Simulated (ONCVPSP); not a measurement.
**Pseudopotential generation for oxygen: ONCV, PBE**

Task: generate the file, and judge it by its errors in other configurations, its logarithmic derivatives, its ghosts and its cutoff.

Method: ONCVPSP 4.0.1.1 (patched build), PBE, scalar-relativistic.

## (1) Settings

Typed settings, in words:

```json
{
  "element": "oxygen (O, Z = 8)",
  "type": "optimised norm-conserving Vanderbilt (ONCV)",
  "frozen core": "[He]",
  "valence charge": "6",
  "reference configuration": "2s2 2p3 (charge +1)",
  "partial waves": "2s: rc 0.75 bohr, ncon 4, nbas 8, qcut 8 1/bohr, 2 projectors, debl 3.6 Ha; 2p: rc 1.55 bohr, ncon 4, nbas 8, qcut 8.8 1/bohr, 3 projectors, debl 2 Ha; d scattering state at 0.21 Ha: rc 1.25 bohr, ncon 4, nbas 7, qcut 8.4 1/bohr, 3 projectors, debl 0.5 Ha",
  "local potential": "polynomial inside 0.65 bohr (lpopt 5, dvloc0 6 Ha)",
  "core correction": "polynomial model core, fcfact 0.25"
}
```

An earlier all-electron run gives the scale for the radii.

All-electron outer shells of the reference configuration (PBE, scalar-relativistic, ld1.x):

```
shell  level (eV)  outermost node (bohr)  outermost maximum (bohr)
   1s     -533.57                      –                      0.13
   2s      -39.66                   0.28                      0.86
   2p      -24.45                      –                      0.79
```

## (2) Generating the potential

The input, O.dat:

```
# ATOM AND REFERENCE CONFIGURATION
# atsym  z   nc   nv     iexc    psfile
  O 8.00    1    2        4      upf
#
#   n    l    f
    1    0    2.00
    2    0    2.00
    2    1    3.00
#
# PSEUDOPOTENTIAL AND OPTIMIZATION
# lmax
    2
#
#   l,   rc,      ep,       ncon, nbas, qcut
    0    0.75    0.00    4    8    8.00
    1    1.55    0.00    4    8    8.80
    2    1.25    0.21    4    7    8.40
#
# LOCAL POTENTIAL
# lloc, lpopt,  rc(5),   dvloc0
    4    5    0.65    6.00
#
# VANDERBILT-KLEINMAN-BYLANDER PROJECTORs
# l, nproj, debl
    0    2    3.60
    1    3    2.00
    2    3    0.50
#
# MODEL CORE CHARGE
# icmod, fcfact, rcfact
    1    0.25    0.00
#
# LOG DERIVATIVE ANALYSIS
# epsh1, epsh2, depsh
   -3.00    5.00    0.02
#
# OUTPUT GRID
# rlmax, drl
    6.00    0.01
#
# TEST CONFIGURATIONS
# ncnf
    4
# nvcnf
#   n    l    f
    2
    2    0    2.00
    2    1    4.00
#
    2
    2    0    2.00
    2    1    2.00
#
    2
    2    0    2.00
    2    1    1.00
#
    2
    2    0    2.00
    2    1    3.50
#
```

Command:

```console
$ oncvpsp.x < O.dat > O.out
```

Output in O.out (without the consistency checks and plot data):

```text
ONCVPSP  (Optimized Norm-Conservinng Vanderbilt PSeudopotential)
scalar-relativistic version 4.0.1.1, modified

#   n    l    f        energy (Ha)
    1    0    2.00    -1.9608191E+01
    2    0    2.00    -1.4576146E+00
    2    1    3.00    -8.9851879E-01

Reference configufation results
  iterations    21
  all-electron total energy (Ha)   -7.43980121D+01

Begin loop to  construct optimized pseudo wave functions
and semi-local pseudopoentials for all angular momenta

   Wellstate for l =  0  n =  4
     eigenvalue =   2.1424
     asymptotic potential =   2.6424
     half-point radius =  2.6302

Calculating optimized projector #   1

 for l=   0

    Fraction of norm inside rc  0.251300
    Optimizing pswf for qcut=   8.02 a_B^-1,  ecut=  32.12 Ha
    Residual kinetic energy error=  4.62D-03 Ha

    Energy error per electron        Cutoff
         Ha          eV             Ha
         0.01000     0.27211       27.42
         0.00100     0.02721       74.25
         0.00010     0.00272      269.23
         0.00001     0.00027      318.56

Calculating optimized projector #   2

 for l=   0

    Fraction of norm inside rc  0.041598
    Optimizing pswf for qcut=   8.02 a_B^-1,  ecut=  32.12 Ha
    Residual kinetic energy error=  2.05D-03 Ha

    Energy error per electron        Cutoff
         Ha          eV             Ha
         0.01000     0.27211       21.79
         0.00100     0.02721       39.62
         0.00010     0.00272      342.77
         0.00001     0.00027      425.82

   Wellstate for l =  1  n =  4
     eigenvalue =   1.1015
     asymptotic potential =   1.6015
     half-point radius =  3.9227

   Wellstate for l =  1  n =  5
     eigenvalue =   3.1015
     asymptotic potential =   3.6015
     half-point radius =  3.4530

Calculating optimized projector #   1

 for l=   1

    Fraction of norm inside rc  0.807154
    Optimizing pswf for qcut=   8.80 a_B^-1,  ecut=  38.71 Ha
    Residual kinetic energy error=  2.54D-06 Ha

    Energy error per electron        Cutoff
         Ha          eV             Ha
         0.01000     0.27211       21.91
         0.00100     0.02721       28.01
         0.00010     0.00272       32.65
         0.00001     0.00027       36.26

Calculating optimized projector #   2

 for l=   1

    Fraction of norm inside rc  0.086865
    Optimizing pswf for qcut=   8.80 a_B^-1,  ecut=  38.71 Ha
    Residual kinetic energy error=  9.31D-06 Ha

    Energy error per electron        Cutoff
         Ha          eV             Ha
         0.01000     0.27211       21.13
         0.00100     0.02721       28.26
         0.00010     0.00272       33.81
         0.00001     0.00027       39.01

Calculating optimized projector #   3

 for l=   1

    Fraction of norm inside rc  0.105676
    Optimizing pswf for qcut=   8.80 a_B^-1,  ecut=  38.71 Ha
    Residual kinetic energy error=  5.88D-05 Ha

    Energy error per electron        Cutoff
         Ha          eV             Ha
         0.01000     0.27211       24.74
         0.00100     0.02721       32.08
         0.00010     0.00272       37.50
         0.00001     0.00027       53.17

   Wellstate for l =  2  n =  3
     eigenvalue =   0.2100
     asymptotic potential =   0.7100
     half-point radius =  4.2521

   Wellstate for l =  2  n =  4
     eigenvalue =   0.7100
     asymptotic potential =   1.2100
     half-point radius =  5.1252

   Wellstate for l =  2  n =  5
     eigenvalue =   1.2100
     asymptotic potential =   1.7100
     half-point radius =  5.6707

Calculating optimized projector #   1

 for l=   2

    Fraction of norm inside rc  0.022295
    Optimizing pswf for qcut=   8.40 a_B^-1,  ecut=  35.30 Ha
    Residual kinetic energy error=  2.84D-06 Ha

    Energy error per electron        Cutoff
         Ha          eV             Ha
         0.01000     0.27211        4.98
         0.00100     0.02721       12.61
         0.00010     0.00272       22.28
         0.00001     0.00027       30.74

Calculating optimized projector #   2

 for l=   2

    Fraction of norm inside rc  0.037325
    Optimizing pswf for qcut=   8.40 a_B^-1,  ecut=  35.30 Ha
    Residual kinetic energy error=  6.03D-06 Ha

    Energy error per electron        Cutoff
         Ha          eV             Ha
         0.01000     0.27211        7.20
         0.00100     0.02721       16.02
         0.00010     0.00272       25.66
         0.00001     0.00027       33.68

Calculating optimized projector #   3

 for l=   2

    Fraction of norm inside rc  0.044720
    Optimizing pswf for qcut=   8.40 a_B^-1,  ecut=  35.30 Ha
    Residual kinetic energy error=  1.09D-05 Ha

    Energy error per electron        Cutoff
         Ha          eV             Ha
         0.01000     0.27211        8.81
         0.00100     0.02721       18.12
         0.00010     0.00272       27.69
         0.00001     0.00027       35.57

Construct Vanderbilt / Kleinmman-Bylander projectors

B matrix Hermiticity error, ll=   0
   1   2   -1.8513E-04

  Orthonormal projector coefficients  2.1792E+01  4.9272E+00

B matrix Hermiticity error, ll=   1
   1   2   -7.8435E-05
   1   3    1.0614E-04
   2   3    5.2177E-05

  Orthonormal projector coefficients -4.9693E+00 -2.2650E+00 -6.1732E-01

B matrix Hermiticity error, ll=   2
   1   2    1.8604E-06
   1   3   -4.4950E-06
   2   3    3.1946E-06

  Orthonormal projector coefficients -8.5894E+01 -2.0891E+00 -5.1202E-01

Model core correction analysis
  based on d2Exc/dn_idn_j

d2excae - all-electron derivatives

   -5.805237D-02   -5.074777D-02
   -5.089202D-02   -4.987202D-02

d2excps - pseudofunction derivatives with no core correction

   -5.612764D-02   -5.355053D-02
   -5.369263D-02   -5.206614D-02

rms 2nd derivative error    2.460570E-03

Polynomial model core charge

d2excps - pseudofunction derivatives with core correction

   -5.562474D-02   -5.328433D-02
   -5.342670D-02   -5.190603D-02

rms 2nd derivative error    2.392138E-03

Pseudoatom total energy  -15.101106

Diagnostic tests using Vanderbilt-Kleinman-Bylander pseudopotentials
  1 or more projectors used as specified by nproj input data

   l    rcore       rmatch      e in        delta e   norm test  slope test

   0   0.7525286   0.7753770  -1.4576146  -0.0000178   1.0000571   0.9999977
   0   0.7525286   0.7753770   2.1423853   0.0000629   1.0002840   1.0002840

   1   1.5519534   1.5990740  -0.8985188  -0.0000038   1.0000496   1.0000587
   1   1.5519534   1.5990740   1.1014812   0.0000153   1.0001180   1.0001180
   1   1.5519534   1.5990740   3.1014812   0.0000411   1.0001873   1.0001873

run_diag: lschvkbbe ERROR   1   3   2  60  2.09999998E-01  1.38999998E-01
   2   1.2512710   1.2892623   0.2100000  -0.0710000  43.6814348  42.2093537
   2   1.2512710   1.2892623   0.7100000   0.0000280   1.0000773   1.0000773
   2   1.2512710   1.2892623   1.2100000   0.0000287   1.0000870   1.0000870

 Testing for bound ghosts
   n   l    E NL Schr. Eq   E Basis Diag.   E Cutoff

   1   0       -1.457632       -1.358727    459.48

   2   1       -0.898523       -0.897955    164.05

   3   2       -0.066367        0.177670    217.93

 Testing for highly-localized positive-energy ghosts
       l    <radius>/rc     E Basis Diag.   E Cutoff

       2        0.452054        0.177670    217.93  WARNING - GHOST(+)

Test configuration 0

   n   l     f        eae           eps        diff
   1   0  2.0000  -19.60819054
   2   0  2.0000   -1.45761465   -1.45763245   -1.78D-05
   2   1  3.0000   -0.89851879   -0.89852258   -3.79D-06

    Total energies and differences
      AE_ref= -7.43980121D+01  AE_tst= -7.43980121D+01  dif=  0.00D+00
      PS_ref= -1.51011061D+01  PS_tst= -1.51011061D+01  dif=  1.60D-14
      PSP excitation error= -1.60D-14

Test configuration 1

   n   l     f        eae           eps        diff
   1   0  2.0000  -18.91476935
   2   0  2.0000   -0.88057190   -0.87946563    1.11D-03
   2   1  4.0000   -0.33186936   -0.33329756   -1.43D-03

    Total energies and differences
      AE_ref= -7.43980121D+01  AE_tst= -7.50018258D+01  dif= -6.04D-01
      PS_ref= -1.51011061D+01  PS_tst= -1.57061064D+01  dif= -6.05D-01
      PSP excitation error=  1.19D-03

Test configuration 2

   n   l     f        eae           eps        diff
   1   0  2.0000  -20.49678569
   2   0  2.0000   -2.14418580   -2.14145289    2.73D-03
   2   1  2.0000   -1.58911092   -1.57946217    9.65D-03

    Total energies and differences
      AE_ref= -7.43980121D+01  AE_tst= -7.31637494D+01  dif=  1.23D+00
      PS_ref= -1.51011061D+01  PS_tst= -1.38706770D+01  dif=  1.23D+00
      PSP excitation error=  3.83D-03

Test configuration 3

   n   l     f        eae           eps        diff
   1   0  2.0000  -21.56493167
   2   0  2.0000   -2.92121457   -2.90766333    1.36D-02
   2   1  1.0000   -2.38713604   -2.35292291    3.42D-02

    Total energies and differences
      AE_ref= -7.43980121D+01  AE_tst= -7.11841145D+01  dif=  3.21D+00
      PS_ref= -1.51011061D+01  PS_tst= -1.19113597D+01  dif=  3.19D+00
      PSP excitation error=  2.42D-02

Test configuration 4

   n   l     f        eae           eps        diff
   1   0  2.0000  -19.23557616
   2   0  2.0000   -1.15363347   -1.15335182    2.82D-04
   2   1  3.5000   -0.59818768   -0.59956508   -1.38D-03

    Total energies and differences
      AE_ref= -7.43980121D+01  AE_tst= -7.47708363D+01  dif= -3.73D-01
      PS_ref= -1.51011061D+01  PS_tst= -1.54743613D+01  dif= -3.73D-01
      PSP excitation error=  4.31D-04
```

Wall time 6 s (1 thread of Neoverse-N1, shared host).

Partial waves on a coarse radial grid (AE all-electron, PS pseudo):

| r (bohr) | 2p AE | 2p PS | 2s AE | 2s PS |
| --- | --- | --- | --- | --- |
| 0.078 | 0.0754 | 0.0282 | -0.4226 | 0.0749 |
| 0.155 | 0.2244 | 0.1074 | -0.3759 | 0.1543 |
| 0.232 | 0.3865 | 0.2274 | -0.1512 | 0.2499 |
| 0.310 | 0.5360 | 0.3748 | 0.1208 | 0.3649 |
| 0.388 | 0.6600 | 0.5302 | 0.3754 | 0.4897 |
| 0.465 | 0.7553 | 0.6747 | 0.5855 | 0.6191 |
| 0.542 | 0.8253 | 0.7967 | 0.7481 | 0.7500 |
| 0.620 | 0.8722 | 0.8887 | 0.8658 | 0.8643 |
| 0.698 | 0.8982 | 0.9454 | 0.9411 | 0.9410 |
| 0.775 | 0.9068 | 0.9688 | 0.9809 | 0.9808 |
| 0.852 | 0.9018 | 0.9648 | 0.9931 | 0.9931 |
| 0.930 | 0.8859 | 0.9402 | 0.9837 | 0.9836 |
| 1.008 | 0.8617 | 0.9024 | 0.9578 | 0.9578 |
| 1.085 | 0.8319 | 0.8586 | 0.9208 | 0.9208 |
| 1.162 | 0.7979 | 0.8129 | 0.8760 | 0.8759 |
| 1.240 | 0.7607 | 0.7675 | 0.8256 | 0.8255 |
| 1.318 | 0.7218 | 0.7241 | 0.7724 | 0.7724 |
| 1.395 | 0.6826 | 0.6831 | 0.7190 | 0.7189 |
| 1.472 | 0.6435 | 0.6435 | 0.6658 | 0.6658 |
| 1.550 | 0.6043 | 0.6043 | 0.6133 | 0.6133 |
| 1.628 | 0.5661 | 0.5660 | 0.5628 | 0.5628 |
| 1.705 | 0.5295 | 0.5295 | 0.5154 | 0.5154 |
| 1.782 | 0.4944 | 0.4944 | 0.4706 | 0.4706 |
| 1.860 | 0.4604 | 0.4604 | 0.4282 | 0.4281 |
| 1.938 | 0.4281 | 0.4281 | 0.3887 | 0.3887 |
| 2.015 | 0.3979 | 0.3979 | 0.3526 | 0.3526 |

Densities times 4π (e/bohr³); a dash where the program caps the true core:

| r (bohr) | pseudo valence | true core | model core |
| --- | --- | --- | --- |
| 0.078 | 2.235 | – | 55.02 |
| 0.232 | 5.2 | – | 37.9 |
| 0.388 | 8.787 | 9.98 | 9.509 |
| 0.542 | 10.31 | 1.07 | 1.07 |
| 0.698 | 9.14 | 0.1167 | 0.1167 |
| 0.852 | 6.565 | 0.01345 | 0.01345 |
| 1.008 | 4.21 | 0.001547 | 0.001547 |
| 1.162 | 2.605 | 0.000187 | 0.000187 |
| 1.318 | 1.593 | 2.233e-05 | 2.233e-05 |
| 1.472 | 0.9828 | 2.796e-06 | 2.796e-06 |
| 1.628 | 0.6017 | 3.002e-07 | 3.002e-07 |
| 1.782 | 0.3704 | 0 | 0 |
| 1.938 | 0.2268 | 0 | 0 |

## (3) Transferability, from the output's test configurations

Energies count from the reference configuration 2s2 2p3; the error is all-electron less pseudo.

```csv
valence configuration,charge,ΔE all-electron (eV),error AE − PS (meV)
2s2 2p4,0,-16.431,+32
2s2 2p2,+2,33.586,+104
2s2 2p1,+3,87.456,+659
2s2 2p3.5,+0.5,-10.145,+12
```

## (4) Logarithmic derivatives

Taken from the files of the generation run. The phase is arctan(r·R′/R) of the radial function R, unwrapped, with energies in Ha. A pole is an energy at which the radial function vanishes at the test radius. The pseudo phase is shifted by a multiple of π to meet the all-electron one at the reference energy. Levels narrower than the energy grid can be missing from the poles. The last column is the largest difference on the grid between −0.5 and +0.5 Ha.

| channel | radius (bohr) | reference (Ha) | poles AE | poles PS | window around the reference with phases within 0.05 rad (Ha) | largest difference near zero (rad) |
| --- | --- | --- | --- | --- | --- | --- |
| s | 0.76 | -1.46 | none | none | the whole range | 0.000 |
| p | 1.57 | -0.90 | -0.29 | -0.29 | the whole range | 0.000 |
| d | 1.27 | 0.21 | none | 0.13 | above 0.1 | 3.142 |

Phases (rad) along the scan:

| E (Ha) | d AE | d PS | s AE | s PS |
| --- | --- | --- | --- | --- |
| -2.98 | 1.168 | 4.310 | -0.120 | -0.120 |
| -2.54 | 1.135 | 4.276 | -0.270 | -0.270 |
| -2.10 | 1.093 | 4.235 | -0.416 | -0.416 |
| -1.66 | 1.041 | 4.183 | -0.552 | -0.552 |
| -1.22 | 0.974 | 4.115 | -0.674 | -0.674 |
| -0.78 | 0.882 | 4.024 | -0.782 | -0.782 |
| -0.34 | 0.756 | 3.897 | -0.876 | -0.876 |
| 0.10 | 0.574 | 3.715 | -0.957 | -0.957 |
| 0.54 | 0.312 | 0.312 | -1.028 | -1.028 |
| 0.98 | -0.035 | -0.035 | -1.089 | -1.089 |
| 1.42 | -0.411 | -0.411 | -1.142 | -1.142 |
| 1.86 | -0.727 | -0.727 | -1.189 | -1.189 |
| 2.30 | -0.956 | -0.956 | -1.230 | -1.230 |
| 2.74 | -1.115 | -1.115 | -1.266 | -1.266 |
| 3.18 | -1.228 | -1.228 | -1.299 | -1.299 |
| 3.62 | -1.312 | -1.312 | -1.328 | -1.328 |
| 4.06 | -1.377 | -1.377 | -1.355 | -1.355 |
| 4.50 | -1.429 | -1.429 | -1.379 | -1.379 |
| 4.94 | -1.472 | -1.472 | -1.401 | -1.401 |

## (5) Plane-wave cutoff and ghosts

From the same output: the cutoffs (Ha) at which the residual kinetic energy of the hardest occupied pseudo-wave falls to 1 and 0.1 mHa per electron are 74 Ha and 269 Ha.

The program's own ghost test: no bound ghost flagged; GHOST(+) flagged for d at 4.8 eV.

Cutoff (Ha) at which the first wave of each channel reaches a given error (Ha per electron):

| error | s | p | d |
| --- | --- | --- | --- |
| 1.0e-02 | 27.4 | 21.9 | 5.0 |
| 3.2e-03 | 34.9 | 25.2 | 8.3 |
| 1.0e-03 | 74.3 | 28.0 | 12.6 |
| 3.2e-04 | 184.1 | 30.3 | 17.5 |
| 1.0e-04 | 269.2 | 32.7 | 22.3 |
| 3.2e-05 | 297.4 | 34.5 | 26.7 |
| 1.0e-05 | 318.6 | 36.3 | 30.7 |

## (6) What came out

| quantity | value |
| --- | --- |
| cutoffs for 1 and 0.1 mHa per electron, occupied waves | 74 Ha and 269 Ha |
| bound ghosts | none found |
| GHOST(+) flags | d at 5 eV |
| largest test error (AE − PS) | +659 meV, for 2s2 2p1 |
| largest phase difference near zero energy, channels read | 3.142 rad |
| rms error of d²Exc/dn², without and with the model core | 2.46 and 2.39 mHa |

The worst unpolarised test, 2s2 2p1, is off by 659 meV on 87.5 eV; by total energies transferability rates as poor. That test lies far up in energy; among those under 40 eV, nearer to bonding, the largest error is 104 meV. The potential is very hard: the looser tolerance needs 74 Ha. The tighter tolerance needs 269 Ha, and converged work needs a cutoff nearer that. At the looser tolerance the 2s wave is the slowest; 2p needs 28 Ha. The program's ghost test flags no bound state. Near zero energy the largest phase difference among the channels read is 3.14 rad, in the d channel. A step near π is an extra or missing state, not a misfit of shape. The pseudo curves have a pole with no partner nearby in the atom's: d at 0.13 Ha. At positive energy that is a spurious or a displaced resonance. The program also flags highly localised states, GHOST(+) (d).
